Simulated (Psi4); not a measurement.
**SnH2F (SMILES [F][SnH2]): U-revPBE/def2-TZVPP (core potential)**

Aim: the vertical doublet–quartet gap of SnH2F at U-revPBE/def2-TZVPP (core potential), from 2 runs. 

The calculation is run with Psi4 1.11.

## Step 1: The structure to begin with

SnH2F: 4 atoms, total charge 0, spin state doublet. As SMILES, `[F][SnH2]`. The coordinates come from a PBE0-D4/def2-TZVP relaxation.

Bond lengths: F1–Sn2 1.932 Å, Sn2–H3 1.726 Å, Sn2–H4 1.726 Å. Angles: F1–Sn2–H3 103.3°, F1–Sn2–H4 103.3°, H3–Sn2–H4 113.3°.

## Step 2: The energy at U-revPBE/def2-TZVPP (core potential)

input.json reads:

```json
{
  "schema_name": "qcschema_input",
  "schema_version": 1,
  "molecule": {
    "schema_name": "qcschema_molecule",
    "schema_version": 2,
    "symbols": ["F", "Sn", "H", "H"],
    "geometry": [-2.93398878, -0.35904796, 1.21074753, 0.05347925, -0.45769167, -0.88495874, 2.2376247, -1.99252723, 0.99040546, 0.74776463, 2.6951274, -1.35436671],
    "molecular_charge": 0,
    "molecular_multiplicity": 2,
    "fix_symmetry": "c1"
  },
  "driver": "energy",
  "model": {
    "method": "revpbe",
    "basis": "def2-TZVPP"
  },
  "keywords": {
    "reference": "uks",
    "puream": true,
    "e_convergence": 1e-09,
    "d_convergence": 1e-08,
    "scf_type": "pk",
    "dft_radial_points": 99,
    "dft_spherical_points": 590,
    "maxiter": 100,
    "scf_properties": ["DIPOLE", "WIBERG_LOWDIN_INDICES", "QUADRUPOLE"]
  }
}
```

Started as:

```sh
$ psi4 --qcschema input.json -n 1 --memory 2200MB
```

stdout:

```text
[...]
    !!!  WARNING: ECP capability is in beta. Please check occupations closely.  !!!
[...]
  Running in c1 symmetry.
[...]
  Nuclear repulsion =   71.224961432234309
[...]
  Multiplicity = 2
[...]
  Nalpha       = 17
  Nbeta        = 16
[...]
    Number of basis functions: 109
[...]
 WARNING: Atomic UHF is not converging! Try casting from a smaller basis or call Rob at CCMST.
   -------------------------
[...]
   @UKS iter   1:  -315.16707626589942   -1.14082e+00   6.98061e-03 ADIIS/DIIS
[...]
   @UKS iter  13:  -315.38680949362458   -1.30171e-11   8.82859e-09 DIIS
[...]
   @S^2 Observed:                7.516605305E-01
[...]
    Orbital Energies [Eh]
    ---------------------
    Alpha Occupied:
       1A    -24.216029     2A     -4.915342     3A     -3.297935
       4A     -3.295817     5A     -3.292506     6A     -1.039763
       7A     -0.959742     8A     -0.959611     9A     -0.956741
      10A     -0.955555    11A     -0.938092    12A     -0.473221
      13A     -0.346377    14A     -0.336467    15A     -0.323012
      16A     -0.292270    17A     -0.204619
    Alpha Virtual:
      18A     -0.058812    19A     -0.014794    20A      0.006700
      21A      0.066969    22A      0.071266    23A      0.099933
      24A      0.129310    25A      0.159368    26A      0.160297
[...]
  @UKS Final Energy:  -315.38680949362458
   => Energetics <=
    Nuclear Repulsion Energy =             71.2249614322343092
    One-Electron Energy =                -659.2033566740628885
    Two-Electron Energy =                 301.8591427044759712
    DFT Exchange-Correlation Energy =     -29.2675569562719318
    Empirical Dispersion Energy =           0.0000000000000000
    VV10 Nonlocal Energy =                  0.0000000000000000
    Total Energy =                       -315.3868094936245825
[...]
 Multipole Moments:
 ------------------------------------------------------------------------------------
     Multipole            Electronic (a.u.)      Nuclear  (a.u.)        Total (a.u.)
 ------------------------------------------------------------------------------------
 L = 1.  Multiply by 2.5417464519 to convert [e a0] to [Debye]
 Dipole X            :         12.1327161          -11.3966557            0.7360604
 Dipole Y            :         -1.7611369            1.6850365           -0.0761004
 Dipole Z            :        -11.2315374           10.6115280           -0.6200094
 Magnitude           :                                                    0.9653952
 L = 2.  Multiply by 1.3450342976 to convert [e a0^2] to [Debye ang]
 Quadrupole XX       :        -96.8210938           72.0457614          -24.7753324
 Quadrupole XY       :          2.6917177           -2.5744850            0.1172327
[...]
```

The result, in JSON:

```text
{
 "driver": "energy",
 "model": {
  "method": "revpbe",
  "basis": "def2-TZVPP"
 },
 "success": true,
 "return_result": -315.3868094936246,
 "properties": {
  "calcinfo_nbasis": 109,
  "calcinfo_nmo": 109,
  "calcinfo_nalpha": 17,
  "calcinfo_nbeta": 16,
  "calcinfo_natom": 4,
  "nuclear_repulsion_energy": 71.22496143223431,
  "return_energy": -315.3868094936246,
  "scf_one_electron_energy": -659.2033566740629,
  "scf_two_electron_energy": 301.85914270447597,
  "scf_xc_energy": -29.26755695627193,
  "scf_dipole_moment": [0.7360604039229859, -0.07610044882572642, -0.6200094077220815],
  "scf_total_energy": -315.3868094936246,
  "scf_iterations": 13
 }
}
```

Wall time 19 s (1 thread of Intel Xeon Platinum 8375C at 2.90GHz (Ice Lake), shared host); peak memory 0.77 GiB.

## Step 3: The quartet

job.dat reads:

```
memory 2.2 GB

molecule geom {
  0 4
  F
  Sn 1 1.9318
  H 2 1.726384 1 103.33191
  H 2 1.726338 3 113.26008 1 111.0924
  symmetry c1
}

set basis def2-TZVPP
set reference uks
set puream true
set e_convergence 1e-09
set d_convergence 1e-08
set scf_type pk
set dft_radial_points 99
set dft_spherical_points 590
set maxiter 100

result, w = energy("revpbe", return_wfn=True)
oeprop(w, "MULLIKEN_CHARGES", "WIBERG_LOWDIN_INDICES", "MAYER_INDICES")
print_variables()
```

Started as:

```sh
$ psi4 -i job.dat -o job.out -n 1
```

job.out:

```text
[...]
    !!!  WARNING: ECP capability is in beta. Please check occupations closely.  !!!
[...]
  Running in c1 symmetry.
[...]
  Nuclear repulsion =   71.224956276788845
[...]
  Multiplicity = 4
[...]
  Nalpha       = 18
  Nbeta        = 15
[...]
    Number of basis functions: 109
[...]
 WARNING: Atomic UHF is not converging! Try casting from a smaller basis or call Rob at CCMST.
   -------------------------
[...]
   @UKS iter   1:  -314.91412799218273   -8.89564e-01   7.19953e-03 ADIIS/DIIS
[...]
   @UKS iter  16:  -315.16795527738009   -1.17097e-11   5.95922e-09 DIIS
[...]
   @S^2 Observed:                3.755517335E+00
[...]
    Orbital Energies [Eh]
    ---------------------
    Alpha Occupied:
       1A    -24.264491     2A     -4.930644     3A     -3.313566
       4A     -3.312701     5A     -3.305963     6A     -1.080337
       7A     -0.981884     8A     -0.978202     9A     -0.971822
      10A     -0.970406    11A     -0.956660    12A     -0.516687
      13A     -0.400629    14A     -0.389035    15A     -0.361016
      16A     -0.359046    17A     -0.231226    18A     -0.088084
    Alpha Virtual:
      19A     -0.052947    20A     -0.022491    21A      0.047681
      22A      0.058353    23A      0.084127    24A      0.109066
      25A      0.121495    26A      0.131723    27A      0.155038
[...]
  @UKS Final Energy:  -315.16795527738009
   => Energetics <=
    Nuclear Repulsion Energy =             71.2249562767888449
    One-Electron Energy =                -658.2396563399559000
    Two-Electron Energy =                 301.0357851400884215
    DFT Exchange-Correlation Energy =     -29.1890403543014152
    Empirical Dispersion Energy =           0.0000000000000000
    VV10 Nonlocal Energy =                  0.0000000000000000
    Total Energy =                       -315.1679552773800879
[...]
 Multipole Moments:
 ------------------------------------------------------------------------------------
     Multipole            Electronic (a.u.)      Nuclear  (a.u.)        Total (a.u.)
 ------------------------------------------------------------------------------------
 L = 1.  Multiply by 2.5417464519 to convert [e a0] to [Debye]
 Dipole X            :          1.8993299           -2.1363690           -0.2370390
 Dipole Y            :          1.1357244           -1.2775181           -0.1417937
 Dipole Z            :         15.8794548          -15.4638787            0.4155761
 Magnitude           :                                                    0.4989954
[...]
  Mulliken Charges: (a.u.)
   Center  Symbol    Alpha    Beta     Spin     Total
       1     F     4.80595  4.45769  0.34826 -0.26364
       2    SN    11.79515 10.02135  1.77380  0.18350
       3     H     0.69946  0.26046  0.43900  0.04007
       4     H     0.69944  0.26050  0.43895  0.04006
   Total alpha = 18.00000, Total beta = 15.00000, Total charge = -0.00000
  Mayer Bond Indices:
  Total Bond Index:
  Irrep: 1 Size: 4 x 4
[...]
```

It took 23 s on 1 thread of Intel Xeon Platinum 8375C at 2.90GHz (Ice Lake), shared host; peak memory 0.77 GiB.

## Step 4: Summary of results

At U-revPBE/def2-TZVPP (core potential):

```
                                        quantity          value
                           doublet: total energy  -315.38681 Eh
                          doublet: dipole moment         2.45 D
     doublet: HOMO energy (highest over α and β)       -5.57 eV
      doublet: LUMO energy (lowest over α and β)       -4.35 eV
                                   doublet: ⟨S²⟩          0.752
                           quartet: total energy  -315.16796 Eh
                          quartet: dipole moment         1.27 D
     quartet: HOMO energy (highest over α and β)       -2.40 eV
                                   quartet: ⟨S²⟩          3.756
vertical energy of the quartet above the doublet       5.955 eV
```

In words: At this shape the quartet lies 5.96 eV (137 kcal/mol) above the doublet. Mulliken charges (quartet) run from -0.26 on F1 to +0.18 on Sn2; they depend strongly on the basis.
